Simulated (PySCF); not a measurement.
# C₄H₇FOS: a tour of settings, part 2 of 2

PySCF 2.14.0. Atoms count from 0. Earlier steps stand in the parts before.

## (5) NMR shieldings: BLYP/6-31G

The job: settings as JSON, then the geometry in Å.

```
{"job": {"kind": "nmr", "xc": "BLYP", "basis": "6-31G", "pop": false, "scf": {"conv": 1e-11}, "grid": 3}, "charge": 0, "multiplicity": 1}
C     -2.090383     0.394890    -0.004724
C     -1.144311    -0.292322     0.914998
C      0.166477    -0.126610     0.976419
S      1.217255     1.002485     0.025915
O      0.462592     1.598849    -1.076027
C      2.140013    -0.415847    -0.814988
F      2.865259    -1.120245     0.093999
H     -1.579819     1.101493    -0.648749
H     -2.846729     0.918857     0.579065
H     -2.607322    -0.342591    -0.618826
H     -1.602174    -1.004322     1.596166
H      0.776874    -0.656758     1.691594
H      2.823418     0.023275    -1.544792
H      1.418172    -1.081628    -1.291779
```

Method: GIAO BLYP/6-31G NMR shielding, non-relativistic, gas phase.

The program printed:

```text
final grid: 172352 points
cycle   1  E = -729.1823242285  dE =  1.248e+00  |g| = 1.184e+00  |ddm| = 3.894e+00
cycle   2  E = -725.0381256247  dE =  4.144e+00  |g| = 3.756e+00  |ddm| = 9.754e+00
cycle   3  E = -729.2993927074  dE = -4.261e+00  |g| = 8.400e-01  |ddm| = 9.471e+00
cycle   4  E = -729.4761501878  dE = -1.768e-01  |g| = 2.483e-01  |ddm| = 1.522e+00
cycle   5  E = -729.4846516717  dE = -8.501e-03  |g| = 1.383e-01  |ddm| = 3.443e-01
cycle   6  E = -729.4889128989  dE = -4.261e-03  |g| = 4.472e-02  |ddm| = 1.566e-01
cycle   7  E = -729.4894150111  dE = -5.021e-04  |g| = 2.080e-02  |ddm| = 6.811e-02
cycle   8  E = -729.4895104071  dE = -9.540e-05  |g| = 7.261e-03  |ddm| = 2.871e-02
cycle   9  E = -729.4895214435  dE = -1.104e-05  |g| = 2.837e-03  |ddm| = 9.532e-03
cycle  10  E = -729.4895222212  dE = -7.777e-07  |g| = 1.656e-03  |ddm| = 3.907e-03
cycle  11  E = -729.4895231017  dE = -8.805e-07  |g| = 4.092e-04  |ddm| = 3.748e-03
cycle  12  E = -729.4895231503  dE = -4.859e-08  |g| = 5.388e-05  |ddm| = 6.391e-04
cycle  13  E = -729.4895231499  dE =  3.195e-10  |g| = 6.795e-05  |ddm| = 1.912e-04
cycle  14  E = -729.4895231512  dE = -1.259e-09  |g| = 3.813e-06  |ddm| = 9.586e-05
cycle  15  E = -729.4895231512  dE = -1.364e-12  |g| = 1.708e-06  |ddm| = 7.616e-06
converged SCF energy = -729.4895231512

GIAO shielding tensors (ppm)
atom      isotropic    diamagn.    paramagn.     s11        s22        s33       span
  0 C      182.859     248.663     -65.804    160.999    187.353    200.225     39.226
  1 C       63.038     249.609    -186.571    -31.764     57.090    163.789    195.553
  2 C       62.230     266.941    -204.711    -29.457     77.539    138.608    168.065
  3 S      217.063    1053.044    -835.981     55.308    138.167    457.715    402.407
  4 O      251.318     398.785    -147.467     16.111    297.849    439.993    423.882
  5 C       88.062     254.297    -166.235     53.399     77.284    133.503     80.104
  6 F      378.028     471.594     -93.566    323.225    342.158    468.702    145.476
  7 H       28.348      29.741      -1.392     19.840     29.866     35.339     15.499
  8 H       31.624      29.034       2.590     28.044     29.233     37.595      9.551
  9 H       31.533      29.816       1.717     28.082     29.458     37.059      8.976
 10 H       26.015      29.631      -3.615     23.764     26.176     28.106      4.341
 11 H       26.660      31.972      -5.313     25.055     25.321     29.604      4.549
 12 H       27.773      30.680      -2.907     25.039     28.566     29.714      4.674
 13 H       27.956      30.400      -2.444     26.479     28.060     29.329      2.850
```

Run time: 50 s. Hardware: 1 thread, shared host.

In short: δ C2 130.6, C1 129.8, C5 104.8, C0 10.0, H10 7.06, H11 6.42 ppm.

## (6) Spin-spin couplings: mPW1PW91/Sadlej pVTZ

The job: settings as JSON, then the geometry in Å.

```
{"job": {"kind": "j", "xc": "mPW1PW91", "basis": "Sadlej pVTZ", "scf": {"max_cycle": 62}}, "charge": 0, "multiplicity": 1}
C     -1.105813     0.208897    -0.002499
C     -0.605341    -0.154638     0.484034
C      0.088066    -0.066977     0.516526
S      0.643928     0.530315     0.013709
O      0.244711     0.845791    -0.569218
C      1.132067    -0.219983    -0.431129
F      1.515722    -0.592610     0.049725
H     -0.835724     0.582690    -0.343188
H     -1.505920     0.486075     0.306325
H     -1.379273    -0.181231    -0.327359
H     -0.847550    -0.531286     0.844372
H      0.410966    -0.347425     0.894853
H      1.493588     0.012312    -0.817195
H      0.750213    -0.572181    -0.683351
```

With the program's defaults for keys left out, this is: mPW1PW91/Sadlej pVTZ indirect spin-spin coupling, non-relativistic, gas phase.

The program printed:

```text
final grid: 117000 points
cycle   1  E = -712.0905386097  dE =  3.127e+01  |g| = 3.561e+00  |ddm| = 1.861e+03
cycle   2  E = -686.1441734334  dE =  2.595e+01  |g| = 9.801e+00  |ddm| = 9.003e+03
cycle   3  E = -713.8623574618  dE = -2.772e+01  |g| = 9.547e-01  |ddm| = 9.039e+03
cycle   4  E = -714.0098175931  dE = -1.475e-01  |g| = 5.980e-01  |ddm| = 1.899e+02
cycle   5  E = -714.0617740291  dE = -5.196e-02  |g| = 1.425e-01  |ddm| = 7.351e+01
cycle   6  E = -714.0647775570  dE = -3.004e-03  |g| = 3.601e-02  |ddm| = 2.534e+01
cycle   7  E = -714.0649717076  dE = -1.942e-04  |g| = 1.232e-02  |ddm| = 4.839e+00
cycle   8  E = -714.0649987309  dE = -2.702e-05  |g| = 3.553e-03  |ddm| = 2.065e+00
cycle   9  E = -714.0650011510  dE = -2.420e-06  |g| = 1.375e-03  |ddm| = 7.439e-01
cycle  10  E = -714.0650015780  dE = -4.270e-07  |g| = 3.894e-04  |ddm| = 2.162e-01
cycle  11  E = -714.0650016545  dE = -7.654e-08  |g| = 9.386e-05  |ddm| = 1.346e-01
cycle  12  E = -714.0650016676  dE = -1.304e-08  |g| = 3.335e-05  |ddm| = 7.239e-02
cycle  13  E = -714.0650016685  dE = -9.809e-10  |g| = 7.541e-06  |ddm| = 2.374e-02
converged SCF energy = -714.0650016685

Indirect spin-spin couplings (Hz)
  i      j    bonds     total        FC       PSO       DSO        SD
  0 C    1 C    1    -49.619   -41.612   -10.474     2.467         -
  0 C    2 C    2     20.431    23.647    -3.262     0.046         -
  0 C    3 S    3     13.656    14.248    -0.583    -0.009         -
  0 C    4 O    4    -11.438   -12.547     1.442    -0.332         -
  0 C    5 C    4     -6.254    -6.454     0.467    -0.266         -
  0 C    6 F    5      9.729    10.257     0.967    -2.012     0.518
  0 C    7 H    1    -45.137   -51.963    -8.904    15.729         -
  0 C    8 H    1    -47.440   -61.202    -0.151    13.912         -
  0 C    9 H    1    -54.496   -67.613    -0.875    13.992         -
  0 C   10 H    2     18.728    22.948    -2.940    -1.280         -
  0 C   11 H    3     29.228    32.336     0.800    -3.908         -
  0 C   12 H    5     -1.722    -1.011     1.621    -2.332         -
  0 C   13 H    5     -5.107    -5.357    -0.263     0.513         -
  1 C    2 C    1   -150.843  -132.529   -22.118     3.805         -
  1 C    3 S    2     49.709    49.503     0.205     0.000         -
  1 C    4 O    3    -26.754   -27.180     0.382     0.045         -
  1 C    5 C    3     -3.678    -4.307     0.867    -0.238         -
  1 C    6 F    4     33.988    33.359     0.775    -1.492     1.345
  1 C    7 H    2     -5.609    -2.192    -4.139     0.722         -
  1 C    8 H    2     -7.163    -4.337    -3.145     0.319         -
  1 C    9 H    2     -7.050    -4.966    -2.419     0.335         -
  1 C   10 H    1    -38.861   -40.547   -15.105    16.791         -
  1 C   11 H    2    -12.536    -5.763    -5.834    -0.939         -
  1 C   12 H    4     -0.519     0.435     2.411    -3.366         -
  1 C   13 H    4     -3.677    -3.901    -0.797     1.021         -
  2 C    3 S    1      9.419    16.765    -8.044     0.698         -
  2 C    4 O    2     -7.800    -9.718     1.590     0.329         -
  2 C    5 C    2    -13.709   -13.244    -1.132     0.667         -
  2 C    6 F    3     82.454    84.429    -3.512     1.470     0.067
  2 C    7 H    3     44.236    44.522    -1.969     1.683         -
  2 C    8 H    3     -2.668     0.099    -0.530    -2.237         -
  2 C    9 H    3     -8.414    -5.621    -0.657    -2.135         -
  2 C   10 H    2    -15.731    -7.784    -7.810    -0.136         -
  2 C   11 H    1    -29.868   -40.211   -10.052    20.395         -
  2 C   12 H    3      2.643     5.148     1.475    -3.980         -
  2 C   13 H    3     36.127    34.679    -1.696     3.144         -
  3 S    5 C    1     14.480    17.596    -3.809     0.693         -
  3 S    6 F    2    -49.616   -39.754    -6.998     0.160    -3.024
  3 S    7 H    4      3.921     4.462    -0.968     0.427         -
  3 S    8 H    4      0.431     0.309     0.642    -0.521         -
  3 S    9 H    4     -3.225    -2.818     0.185    -0.592         -
  3 S   10 H    3      9.100     8.816     1.189    -0.905         -
  3 S   11 H    2    -14.324   -12.067    -2.678     0.421         -
  3 S   12 H    2    -19.469   -17.543    -2.276     0.349         -
  3 S   13 H    2     -1.428    -1.197    -0.497     0.266         -
  4 O    5 C    2     -0.596    -2.750     2.133     0.021         -
  4 O    6 F    3   -253.761  -263.741     7.990     2.685    -0.696
  4 O    7 H    5      4.880     3.693     6.046    -4.859         -
  4 O    8 H    5      1.197     0.932    -0.008     0.273         -
  4 O    9 H    5      1.156     1.180    -0.015    -0.009         -
  4 O   10 H    4      0.849     0.310    -1.330     1.869         -
  4 O   11 H    3    -33.793   -37.053    -0.312     3.571         -
  4 O   12 H    3    -13.288   -14.166     0.921    -0.043         -
  4 O   13 H    3    -14.862   -14.609     0.006    -0.259         -
  5 C    6 F    1    401.906   457.848   -63.099     9.288    -2.132
  5 C    7 H    5     -1.011    -0.691     0.358    -0.678         -
  5 C    8 H    5     14.594    15.183     1.821    -2.410         -
  5 C    9 H    5     24.316    24.564     0.348    -0.597         -
  5 C   10 H    4    -10.166   -10.085     1.771    -1.853         -
  5 C   11 H    3      9.614     9.911    -1.369     1.071         -
  5 C   12 H    1     -5.176   -16.863    -9.834    21.522         -
  5 C   13 H    1     -9.134   -19.818   -11.523    22.207         -
  6 F    7 H    6     -9.514    -4.892     3.806    -9.100     0.672
  6 F    8 H    6     17.535    20.574     6.384    -9.092    -0.330
  6 F    9 H    6     15.296    18.082     3.053    -6.270     0.431
  6 F   10 H    5     -5.105    -3.089     5.864    -4.911    -2.968
  6 F   11 H    4    183.744   180.503    -7.041    13.609    -3.326
  6 F   12 H    2      1.038   -37.226    38.050    -4.567     4.781
  6 F   13 H    2    -13.493   -47.915    32.434    -3.675     5.662
  7 H    8 H    2     -0.611    -3.877    10.024    -6.758         -
  7 H    9 H    2     -0.653    -3.871     9.582    -6.364         -
  7 H   10 H    3     -9.635    -1.349    13.219   -21.505         -
  7 H   11 H    4     -8.406    -2.652     9.292   -15.046         -
  7 H   12 H    6     -4.294    -0.677     3.863    -7.479         -
  7 H   13 H    6     -0.721    -1.266    -3.449     3.994         -
  8 H    9 H    2     -7.842   -12.300    14.129    -9.670         -
  8 H   10 H    3      5.075     6.786     0.499    -2.209         -
  8 H   11 H    4     -5.467    -1.218     8.831   -13.080         -
  8 H   12 H    6     -3.726    -0.223     7.495   -10.998         -
  8 H   13 H    6      0.832     2.776     5.372    -7.316         -
  9 H   10 H    3     13.977    15.368     1.199    -2.590         -
  9 H   11 H    4     -3.390     0.946     8.991   -13.327         -
  9 H   12 H    6     -2.846    -0.634     4.951    -7.163         -
  9 H   13 H    6      1.520     0.261    -3.562     4.822         -
 10 H   11 H    3    -43.971   -41.750    -6.056     3.835         -
 10 H   12 H    5    -20.772   -16.848     9.075   -12.999         -
 10 H   13 H    5      1.258     2.145     1.758    -2.645         -
 11 H   12 H    4    -11.135    -4.994     9.759   -15.900         -
 11 H   13 H    4      2.592     2.482    -0.439     0.549         -
 12 H   13 H    2    -13.955   -15.691     3.584    -1.849         -
```

Run time: 2.4 min. Hardware: 1 thread, shared host.

The run ended normally, but its values are not to be used for the molecule: all coordinates were scaled by 0.529, as when Å and bohr are mixed up. Its HOMO lies at -3.07 eV, against -6.62 eV in step 3 (mPW1PW91/6-31G), a different level, so the two don't compare directly.

## (7) Side by side: NMR shifts

Shifts (ppm) of some atoms, chosen among heavy atoms and hydrogens apart, with basis size and wall time:

```csv
run,C1,C2,C0,H10,H11,O4,F6,functions,time
KT3/pcSseg-1,135.1,131.7,14.1,6.81,5.80,47.3,-240.0,161,84 s
BLYP/6-31G,129.8,130.6,10.0,7.06,6.42,62.1,-242.4,81,50 s
```

## (8) Results

What follows sums up all 2 parts.

| quantity | value |
| --- | --- |
| 13C shifts against TMS (KT3/pcSseg-1) | 135.1, 131.7, 105.0, 14.1 ppm |
| 1H shifts against TMS (KT3/pcSseg-1, means over atoms taken as alike) | 6.81, 5.80, 5.53, 5.30, 2.53 ppm |
| 17O shifts against H2O (KT3/pcSseg-1) | 47.3 ppm |
| 19F shifts against CFCl3 (KT3/pcSseg-1) | -240.0 ppm |
| shieldings of S (KT3/pcSseg-1) | S3 164.6 ppm |
| largest coupling of the table (mPW1PW91/6-31G) | 1J(C,F) C5–F6, -289.4 Hz |
| lowest singlet (B3LYP/6-31G) | 5.18 eV (239 nm), f = 0.093 |
| brightest single state of those computed | state 9, 7.85 eV, f = 0.189 |
| lowest triplet | 4.30 eV |
| range of the shift of O4 | 47.3 to 62.1 ppm |
| property runs in this session | 5, of which 0 failed and 1 gave unsound results |

Single values in the summary come from the first run of each kind that ended normally (KT3/pcSseg-1; mPW1PW91/6-31G; B3LYP/6-31G), which need not be the best level. In the run at mPW1PW91/6-31G, the largest coupling of the table is C5–F6, -289.4 Hz, of which the Fermi-contact term gives -314.9 Hz. Couplings across rotatable bonds belong to this one conformer; where others are populated, the observed values are averages. The lowest singlet, at 5.18 eV, is HOMO→LUMO 0.90 and is bright; of the 12 states computed, the strongest absorption comes from state 9 at 7.85 eV. The lowest triplet lies 0.87 eV below the lowest singlet (triplets in Tamm-Dancoff, singlets in full TDDFT). The basis of B3LYP/6-31G has no diffuse functions, so Rydberg states are missing and the high states are unreliable. Among the atoms with a shift in every run: In ppm, O4 moves most: its shift spreads over 14.8 ppm, from 47.3 (KT3/pcSseg-1) to 62.1 (BLYP/6-31G). Couplings from bases without tight functions are rough.
